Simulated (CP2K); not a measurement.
# C2H5FSi (SMILES C=C(F)[SiH3]) at GFN2-xTB

Aim: the energy change on altering one bond length of C2H5FSi at GFN2-xTB, from 2 runs. 

The calculation is run with CP2K 2026.2.

1 further run of the same task is left out (set aside as unsound or not needed).

## (1) Starting point

C2H5FSi: 9 atoms, total charge 0, spin state singlet. SMILES: `C=C(F)[SiH3]`. The shape is that of a GFN2-xTB optimisation.

Bond lengths: C1–C2 1.322 Å, C2–F3 1.362 Å, C2–Si4 1.896 Å, C1–H5 1.078 Å, C1–H6 1.073 Å, Si4–H7 1.462 Å, Si4–H8 1.463 Å, Si4–H9 1.463 Å. Some angles: C1–C2–F3 117.9°, C1–C2–Si4 128.9°, F3–C2–Si4 113.2°, C2–C1–H5 122.3°, C2–C1–H6 120.1°, C2–Si4–H7 106.9°, C2–Si4–H8 108.0°, C2–Si4–H9 108.0°, H5–C1–H6 117.6°, H7–Si4–H8 111.7°.

## (2) Energy and gradient at GFN2-xTB

molecule.inp

```
&GLOBAL
    PROJECT molecule
    RUN_TYPE ENERGY_FORCE
    PRINT_LEVEL MEDIUM
&END GLOBAL

&FORCE_EVAL
    METHOD QUICKSTEP
    &DFT
        &QS
            METHOD XTB
            EPS_DEFAULT 1.0E-10
            &XTB
                GFN_TYPE TBLITE
                &TBLITE
                    METHOD GFN2
                &END TBLITE
                CHECK_ATOMIC_CHARGES F
            &END XTB
        &END QS
        &POISSON
            PERIODIC NONE
            POISSON_SOLVER ANALYTIC
        &END POISSON
        &SCF
            SCF_GUESS ATOMIC
            EPS_SCF 1.0E-06
            MAX_SCF 150
            ADDED_MOS 8
            &DIAGONALIZATION
                ALGORITHM STANDARD
            &END DIAGONALIZATION
            &MIXING
                METHOD DIRECT_P_MIXING
                ALPHA 0.4
            &END MIXING
            &SMEAR ON
                METHOD FERMI_DIRAC
                ELECTRONIC_TEMPERATURE [K] 300
            &END SMEAR
        &END SCF
        &PRINT
            &MOMENTS
                PERIODIC F
                REFERENCE COM
                MAX_MOMENT 1
            &END MOMENTS
            &MO ON
                ENERGIES T
                OCCUPATION_NUMBERS T
                NDIGITS 6
                &EACH
                    QS_SCF 0
                &END EACH
                ADD_LAST NUMERIC
            &END MO
            &HIRSHFELD OFF
            &END HIRSHFELD
        &END PRINT
    &END DFT
    &SUBSYS
        &CELL
            ABC 19.8 20.2 19.4
            PERIODIC NONE
        &END CELL
        &COORD
            C      0.419630     1.229020    -0.908600
            C      0.602950     0.241190    -0.049590
            F      1.861420     0.040030     0.431190
            Si    -0.666530    -0.984550     0.644820
            H      1.224760     1.868230    -1.232670
            H     -0.558080     1.419970    -1.308330
            H     -1.953480    -0.652920     0.036330
            H     -0.232480    -2.335160     0.287890
            H     -0.698180    -0.825810     2.098950
        &END COORD
        &TOPOLOGY
            &CENTER_COORDINATES
            &END CENTER_COORDINATES
        &END TOPOLOGY
    &END SUBSYS
    &PRINT
        &FORCES ON
        &END FORCES
    &END PRINT
&END FORCE_EVAL
```

Command:

```bash
OMP_NUM_THREADS=1 cp2k.psmp molecule.inp > molecule.out
```

Output:

```text
CP2K| version string:                                       CP2K version 2026.2
[...]
 GLOBAL| Method name                                                        CP2K
[...]
 GLOBAL| Run type                                                   ENERGY_FORCE
[...]
                             - Atoms:                                          9
[...]
                             - Spherical basis functions:                     26
[...]
 Number of electrons:                                                         24
[...]
  *** SCF run converged in    15 steps ***
[...]
  Fermi energy:                                                -0.27383564280101
[...]
 TB_DIPOLE| Moment [Debye]         -2.22750930      -0.41176145      -0.21545242
 TB_DIPOLE| Derivative [a.u.]       0.00000000       0.00000000       0.00000000
[...]
 ENERGY| Total FORCE_EVAL ( QS ) energy [hartree]            -13.251018351889252
 FORCES| Atomic forces [hartree/bohr]
 FORCES|   Atom     x               y               z               |f|
 FORCES|      1  2.36013070E-04  3.03108970E-04 -4.67894579E-05   3.86996732E-04
 FORCES|      2 -3.31386617E-04 -3.45722289E-04  2.71071745E-04   5.50291634E-04
 FORCES|      3 -1.85304484E-06  1.45326666E-05 -6.53532347E-05   6.69752003E-05
 FORCES|      4  1.85008235E-04  8.37275030E-06  6.13321578E-05   1.95089168E-04
 FORCES|      5  4.10865454E-05 -2.04914371E-05 -2.38404629E-05   5.17336532E-05
 FORCES|      6 -1.37993845E-04 -6.40367158E-05 -7.38524629E-05   1.69107033E-04
 FORCES|      7  3.57777735E-05 -9.37457234E-08  5.08700039E-05   6.21917612E-05
 FORCES|      8 -9.89431435E-06  9.47319433E-05 -2.90191812E-06   9.52914460E-05
 FORCES|      9 -1.67578020E-05  9.59785686E-06 -1.70536371E-04   1.71626328E-04
 FORCES| Sum    -2.42996812E-17  1.67380487E-16 -1.41840749E-16
 FORCES| Total atomic force                                       2.20738533E-16
[...]
```

It took 0.24 s on 1 thread of Arm Neoverse V2, shared host.

## (3) The distorted shape

job.inp

```
&GLOBAL
   PROJECT job
   RUN_TYPE ENERGY_FORCE
   PRINT_LEVEL MEDIUM
&END GLOBAL

&FORCE_EVAL
   METHOD Quickstep
   &DFT
      # Quickstep
      &QS
         METHOD XTB
         EPS_DEFAULT 1.0E-10
         &XTB
            GFN_TYPE TBLITE
            &TBLITE
               METHOD GFN2
            &END TBLITE
            CHECK_ATOMIC_CHARGES F
         &END XTB
      &END QS
      # isolated system
      &POISSON
         PERIODIC NONE
         POISSON_SOLVER ANALYTIC
      &END POISSON
      # SCF settings
      &SCF
         SCF_GUESS ATOMIC
         EPS_SCF 1.0E-06
         MAX_SCF 150
         ADDED_MOS 8
         &DIAGONALIZATION
            ALGORITHM STANDARD
         &END DIAGONALIZATION
         &MIXING
            METHOD DIRECT_P_MIXING
            ALPHA 0.4
         &END MIXING
         &SMEAR ON
            METHOD FERMI_DIRAC
            ELECTRONIC_TEMPERATURE [K] 300
         &END SMEAR
      &END SCF
      # extra output
      &PRINT
         &MOMENTS
            PERIODIC F
            REFERENCE COM
            MAX_MOMENT 1
         &END MOMENTS
         &MO ON
            ENERGIES T
            OCCUPATION_NUMBERS T
            NDIGITS 6
            &EACH
               QS_SCF 0
            &END EACH
            ADD_LAST NUMERIC
         &END MO
         &HIRSHFELD OFF
         &END HIRSHFELD
      &END PRINT
   &END DFT
   # atoms, cell and kinds
   &SUBSYS
      &CELL
         ABC 19.8 20.2 20.9
         PERIODIC NONE
      &END CELL
      &COORD
         C      0.451280     1.070282    -2.362708
         C      0.634600     0.082452    -1.503698
         F      1.893070    -0.118708    -1.022918
         Si    -0.634880    -1.143288    -0.809288
         H      1.256410     1.709492    -2.686778
         H     -0.526430     1.261232    -2.762438
         H     -1.921830    -0.811658    -1.417778
         H     -0.200830    -2.493898    -1.166218
         H     -0.698180    -0.825810     2.098950
      &END COORD
      &TOPOLOGY
         &CENTER_COORDINATES
         &END CENTER_COORDINATES
      &END TOPOLOGY
   &END SUBSYS
   &PRINT
      &FORCES ON
      &END FORCES
   &END PRINT
&END FORCE_EVAL
```

Command:

```bash
OMP_NUM_THREADS=1 cp2k.psmp -i job.inp -o job.out
```

Output:

```text
CP2K| version string:                                       CP2K version 2026.2
[...]
 GLOBAL| Method name                                                        CP2K
[...]
 GLOBAL| Run type                                                   ENERGY_FORCE
[...]
                             - Atoms:                                          9
[...]
                             - Spherical basis functions:                     26
[...]
 Number of electrons:                                                         24
[...]
  *** SCF run converged in    29 steps ***
[...]
  Fermi energy:                                                -0.33584967456099
[...]
 TB_DIPOLE| Moment [Debye]         -1.98271938      -0.48638856      -3.37459616
 TB_DIPOLE| Derivative [a.u.]       0.00000000       0.00000000       0.00000000
[...]
 ENERGY| Total FORCE_EVAL ( QS ) energy [hartree]            -13.128904849358983
 FORCES| Atomic forces [hartree/bohr]
 FORCES|   Atom     x               y               z               |f|
 FORCES|      1 -2.04728570E-03  2.69203118E-03 -1.32504091E-03   3.63237443E-03
 FORCES|      2  2.60524362E-03 -3.99597215E-03  9.67600284E-03   1.07879617E-02
 FORCES|      3 -1.98713015E-03 -1.01207906E-04 -1.68176234E-03   2.60523585E-03
 FORCES|      4  2.21777441E-03  4.57756200E-03  1.69394374E-02   1.76866372E-02
 FORCES|      5  3.96002654E-05 -9.21030623E-04 -6.13199266E-05   9.23918678E-04
 FORCES|      6 -3.96563388E-04  4.39805699E-04 -2.50623958E-04   6.43042721E-04
 FORCES|      7 -1.58165637E-03  1.06113053E-03  5.00325375E-03   5.35352062E-03
 FORCES|      8  5.41824923E-04 -1.02986243E-04  6.49748476E-03   6.52085030E-03
 FORCES|      9  6.08192387E-04 -3.64933249E-03 -3.47974316E-02   3.49935533E-02
 FORCES| Sum     7.20994445E-17 -4.42354486E-17 -9.02056208E-17
 FORCES| Total atomic force                                       1.23661469E-16
[...]
```

It took 0.26 s on 1 thread of Arm Neoverse V2, shared host.

## (4) Results

Level: GFN2-xTB.

```
                                                          quantity         value
                                         first shape: total energy  -13.25102 Eh
            first shape: dipole moment (from atomic charges alone)        2.28 D
                                          first shape: HOMO energy     -11.18 eV
                                          first shape: LUMO energy      -6.56 eV
                                        first shape: HOMO–LUMO gap       4.63 eV
                             first shape: largest force on an atom    0.028 eV/Å
                                     distorted shape: total energy  -13.12890 Eh
        distorted shape: dipole moment (from atomic charges alone)        3.94 D
                                      distorted shape: HOMO energy      -9.70 eV
                                      distorted shape: LUMO energy      -8.58 eV
                                    distorted shape: HOMO–LUMO gap       1.13 eV
                         distorted shape: largest force on an atom    1.799 eV/Å
energy change with the Si4–H9 bond stretched from 1.463 to 2.926 Å      3.323 eV
```

What this shows: One bond (distorted shape) is far stretched, which a spin-restricted single reference describes badly. With the Si4–H9 bond stretched from 1.463 to 2.926 Å the energy rises by 3.32 eV (77 kcal/mol). A restricted reference can't describe the breaking bond well at this length. The dipole (first shape) comes from point charges on the atoms alone, without atomic dipoles, so it is partial. The dipole (distorted shape) comes from point charges on the atoms alone, without atomic dipoles, so it is partial.
